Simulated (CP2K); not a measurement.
# BSiH4BrO (SMILES [SiH3]OBBr) at PM3

What is the energy difference between two shapes of BSiH4BrO at PM3? The job is set up through an ASE script.

The results are computed with CP2K 2026.2.

2 further runs of the same task are left out: 1 that didn't finish, 1 set aside as unsound or not needed.

## 1. The structure to begin with

The species is BSiH4BrO (8 atoms), meant as a singlet with charge 0. SMILES: `[SiH3]OBBr`. Geometry: relaxed at GFN2-xTB. This is one conformer, not always the lowest.

Bond lengths: Si1–O2 1.635 Å, O2–B3 1.300 Å, B3–Br4 1.892 Å, Si1–H5 1.462 Å, Si1–H6 1.459 Å, Si1–H7 1.459 Å, B3–H8 1.176 Å. Angles: Si1–O2–B3 153.0°, O2–B3–Br4 120.5°, O2–Si1–H5 110.6°, O2–Si1–H6 102.2°, O2–Si1–H7 101.7°, O2–B3–H8 121.5°, Br4–B3–H8 118.0°, H5–Si1–H6 112.6°, H5–Si1–H7 112.7°, H6–Si1–H7 115.8°.

## 2. Energy and forces at PM3

Contents of calc.py:

```python
import numpy as np
from ase import Atoms
from ase.calculators.cp2k import CP2K

atoms = Atoms(['Si', 'O', 'B', 'Br', 'H', 'H', 'H', 'H'],
              positions=[(0.315050, 1.236260, -0.282010),
                         (-0.149890, -0.123780, 0.497940),
                         (-0.414820, -1.395790, 0.552380),
                         (-0.237600, -2.480060, -0.987600),
                         (0.455360, 0.984200, -1.715490),
                         (1.588700, 1.541590, 0.361260),
                         (-0.784180, 2.145060, 0.024930),
                         (-0.772630, -1.907480, 1.548570)])
atoms.set_cell([18.4, 20.6, 19.3])
atoms.center()
inp = """
&FORCE_EVAL
    METHOD QUICKSTEP
    &DFT
        CHARGE 0
        MULTIPLICITY 1
        &QS
            METHOD PM3
            EPS_DEFAULT 1.0E-10
            &SE
                &COULOMB
                    CUTOFF [angstrom] 50
                    RC_RANGE [angstrom] 0
                &END COULOMB
                &EXCHANGE
                    CUTOFF [angstrom] 50
                    RC_RANGE [angstrom] 0
                &END EXCHANGE
            &END SE
        &END QS
        &POISSON
            PERIODIC NONE
            POISSON_SOLVER ANALYTIC
        &END POISSON
        &SCF
            SCF_GUESS ATOMIC
            EPS_SCF 1.0E-07
            MAX_SCF 150
            ADDED_MOS 4
            &DIAGONALIZATION
                ALGORITHM STANDARD
            &END DIAGONALIZATION
            &MIXING
                METHOD DIRECT_P_MIXING
                ALPHA 0.4
            &END MIXING
        &END SCF
        &PRINT
            &MOMENTS
                PERIODIC F
                REFERENCE COM
                MAX_MOMENT 1
            &END MOMENTS
            &MO ON
                ENERGIES T
                OCCUPATION_NUMBERS T
                NDIGITS 6
                &EACH
                    QS_SCF 0
                &END EACH
                ADD_LAST NUMERIC
            &END MO
            &HIRSHFELD OFF
            &END HIRSHFELD
        &END PRINT
    &END DFT
    &SUBSYS
    &END SUBSYS
&END FORCE_EVAL
"""
calc = CP2K(command="cp2k.psmp -s", label="calc", inp=inp, basis_set=None, basis_set_file=None, potential_file=None, pseudo_potential=None, xc=None, cutoff=None, max_scf=None, charge=None, uks=False,
            force_eval_method=None, print_level="LOW", poisson_solver=None, stress_tensor=False)
atoms.calc = calc
e = atoms.get_potential_energy()
f = atoms.get_forces()
print(f"energy = {e:.6f} eV")
print("forces (eV/angstrom):")
for s, v in zip(atoms.get_chemical_symbols(), f):
    print(f"{s:2s} {v[0]:10.5f} {v[1]:10.5f} {v[2]:10.5f}")
```

Started as:

```sh
$ OMP_NUM_THREADS=1 python calc.py
```

The program printed:

```text
energy = -841.718501 eV
forces (eV/angstrom):
Si    0.17882    0.12952   -0.60238
O    -0.84659   -2.58467    1.27216
B     0.39766    1.12937   -0.72397
Br    0.01991    0.19039    0.07874
H     0.12473    0.19127   -0.55635
H     0.54020    0.52928    0.07986
H    -0.23552    0.72359   -0.02745
H    -0.17921   -0.30874    0.47939
```

calc.out:

```text
CP2K| version string:                                       CP2K version 2026.2
 CP2K| Input file name                                                  calc.inp

 GLOBAL| Basis set file name                                           BASIS_SET
 GLOBAL| Potential file name                                           POTENTIAL
 GLOBAL| Coordinate file name                                      __STD_INPUT__
 GLOBAL| Method name                                                        CP2K
 GLOBAL| Project name                                                       calc
 GLOBAL| Run type                                                   ENERGY_FORCE
 GLOBAL| FFT library                                                       FFTW3
 GLOBAL| Diagonalization library                                       ScaLAPACK
 GLOBAL| Global print level                                                  LOW
 GLOBAL| Total number of message passing processes                             1
 GLOBAL| Number of threads for this process                                    1
 GLOBAL| CPU model name           Intel(R) Xeon(R) Platinum 8259CL CPU @ 2.50GHz

 GENERATE|  Preliminary Number of Bonds generated:                             0
 GENERATE|  Achieved consistency in connectivity generation.

 *** WARNING in qs_kind_types.F:2264 :: Information provided in the input ***
[... 5 lines left out ...]
 *** WARNING in qs_kind_types.F:2264 :: Information provided in the input ***
[... 5 lines left out ...]
 *** WARNING in qs_kind_types.F:2264 :: Information provided in the input ***
[... 79 lines left out ...]
  *** SCF run converged in    21 steps ***
[... 9 lines left out ...]
  Heat of formation [kcal/mol]:                               -98.71342556018421
[... 14 lines left out ...]
 SE_DIPOLE| Moment [a.u.]          -0.18133922      -1.60256472      -0.53105247
[... 1 line left out ...]
 SE_DIPOLE| Derivative [a.u.]       0.00000000       0.00000000       0.00000000
[... 27 lines left out ...]
 -------------------------------------------------------------------------------
```

Wall time 2.4 s (1 thread of Intel Xeon Platinum 8259CL at 2.50GHz (Skylake/Cascade Lake), shared host); peak memory 0.18 GiB.

## 3. The distorted shape at the same level

Contents of run.py:

```python
import numpy as np
from ase import Atoms
from ase.calculators.cp2k import CP2K

atoms = Atoms(['Si', 'O', 'B', 'Br', 'H', 'H', 'H', 'H'],
              positions=[(0.281856, 1.175381, -0.286211),
                         (-0.111209, -0.179029, 0.555637),
                         (-0.396242, -1.381917, 0.491432),
                         (-0.267118, -2.559606, -0.963431),
                         (0.390609, 0.919057, -1.714461),
                         (1.664066, 1.638381, 0.290593),
                         (-0.791023, 2.086355, 0.127470),
                         (-0.730134, -1.901435, 1.504707)])
atoms.set_cell([18.5, 20.6, 19.2])
atoms.center()
inp = """
&FORCE_EVAL
   METHOD Quickstep
   &DFT
      &QS
         METHOD PM3
         EPS_DEFAULT 1.0E-10
         &SE
            &COULOMB
               CUTOFF [angstrom] 50
               RC_RANGE [angstrom] 0
            &END COULOMB
            &EXCHANGE
               CUTOFF [angstrom] 50
               RC_RANGE [angstrom] 0
            &END EXCHANGE
         &END SE
      &END QS
      &POISSON
         PERIODIC NONE
         POISSON_SOLVER ANALYTIC
      &END POISSON
      &SCF
         SCF_GUESS ATOMIC
         EPS_SCF 1.0E-07
         MAX_SCF 150
         ADDED_MOS 4
         &DIAGONALIZATION
            ALGORITHM STANDARD
         &END DIAGONALIZATION
         &MIXING
            METHOD DIRECT_P_MIXING
            ALPHA 0.4
         &END MIXING
      &END SCF
      &PRINT
         &MOMENTS
            PERIODIC F
            REFERENCE COM
            MAX_MOMENT 1
         &END MOMENTS
         &MO ON
            ENERGIES T
            OCCUPATION_NUMBERS T
            NDIGITS 6
            &EACH
               QS_SCF 0
            &END EACH
            ADD_LAST NUMERIC
         &END MO
         &HIRSHFELD OFF
         &END HIRSHFELD
      &END PRINT
   &END DFT
   &SUBSYS
   &END SUBSYS
&END FORCE_EVAL
"""
calculator = CP2K(command="cp2k.psmp -s", label="gas", inp=inp, basis_set=None, basis_set_file=None, potential_file=None, pseudo_potential=None, xc=None, cutoff=None, max_scf=None, charge=None, uks=False,
            force_eval_method=None, print_level="LOW", poisson_solver=None, stress_tensor=False)
atoms.calc = calculator
print("E / eV:", round(atoms.get_potential_energy(), 6))
forces = atoms.get_forces()
print(np.array2string(forces, precision=5, suppress_small=True))
print("largest force / (eV/A): %.4f" % np.linalg.norm(forces, axis=1).max())
```

Started as:

```sh
$ OMP_NUM_THREADS=1 python run.py
```

The program printed:

```text
E / eV: -841.65151
[[ 1.43478  1.07277  0.00732]
 [ 0.38634  1.54706  0.87831]
 [-0.66928 -3.33551  0.22292]
 [ 0.07423  0.31434 -0.24494]
 [-0.01282  0.15495 -0.56318]
 [-0.81277 -0.14481 -0.4144 ]
 [-0.22684  0.59682 -0.17241]
 [-0.17364 -0.20562  0.28638]]
largest force / (eV/A): 3.4093
```

gas.out:

```text
CP2K| version string:                                       CP2K version 2026.2
 CP2K| Input file name                                                   gas.inp

 GLOBAL| Basis set file name                                           BASIS_SET
 GLOBAL| Potential file name                                           POTENTIAL
 GLOBAL| Coordinate file name                                      __STD_INPUT__
 GLOBAL| Method name                                                        CP2K
 GLOBAL| Project name                                                        gas
 GLOBAL| Run type                                                   ENERGY_FORCE
 GLOBAL| FFT library                                                       FFTW3
 GLOBAL| Diagonalization library                                       ScaLAPACK
 GLOBAL| Global print level                                                  LOW
 GLOBAL| Total number of message passing processes                             1
 GLOBAL| Number of threads for this process                                    1
 GLOBAL| CPU model name           Intel(R) Xeon(R) Platinum 8259CL CPU @ 2.50GHz

 GENERATE|  Preliminary Number of Bonds generated:                             0
 GENERATE|  Achieved consistency in connectivity generation.

 *** WARNING in qs_kind_types.F:2264 :: Information provided in the input ***
[... 5 lines left out ...]
 *** WARNING in qs_kind_types.F:2264 :: Information provided in the input ***
[... 5 lines left out ...]
 *** WARNING in qs_kind_types.F:2264 :: Information provided in the input ***
[... 81 lines left out ...]
  *** SCF run converged in    23 steps ***
[... 9 lines left out ...]
  Heat of formation [kcal/mol]:                               -97.16857857268160
[... 14 lines left out ...]
 SE_DIPOLE| Moment [a.u.]          -0.17454096      -1.73829553      -0.39098616
[... 1 line left out ...]
 SE_DIPOLE| Derivative [a.u.]       0.00000000       0.00000000       0.00000000
[... 27 lines left out ...]
 -------------------------------------------------------------------------------
```

Run time: 2.2 s. Hardware: 1 thread of Intel Xeon Platinum 8259CL at 2.50GHz (Skylake/Cascade Lake), shared host; peak memory 0.19 GiB.

## 4. Summary of results

Level: PM3.

```
                              quantity           value
             first shape: total energy    -30.93259 Eh
            first shape: dipole moment          4.32 D
              first shape: HOMO energy       -10.39 eV
              first shape: LUMO energy         0.24 eV
            first shape: HOMO–LUMO gap        10.63 eV
        first shape: heat of formation  -98.7 kcal/mol
         distorted shape: total energy    -30.93013 Eh
        distorted shape: dipole moment          4.55 D
          distorted shape: HOMO energy       -10.39 eV
          distorted shape: LUMO energy         0.00 eV
        distorted shape: HOMO–LUMO gap        10.39 eV
    distorted shape: heat of formation  -97.2 kcal/mol
energy change with the atoms displaced        0.067 eV
```

In words: With the atoms displaced the energy rises by 0.07 eV (6.5 kJ/mol). The first shape isn't relaxed at this level, so the change isn't measured from a minimum.
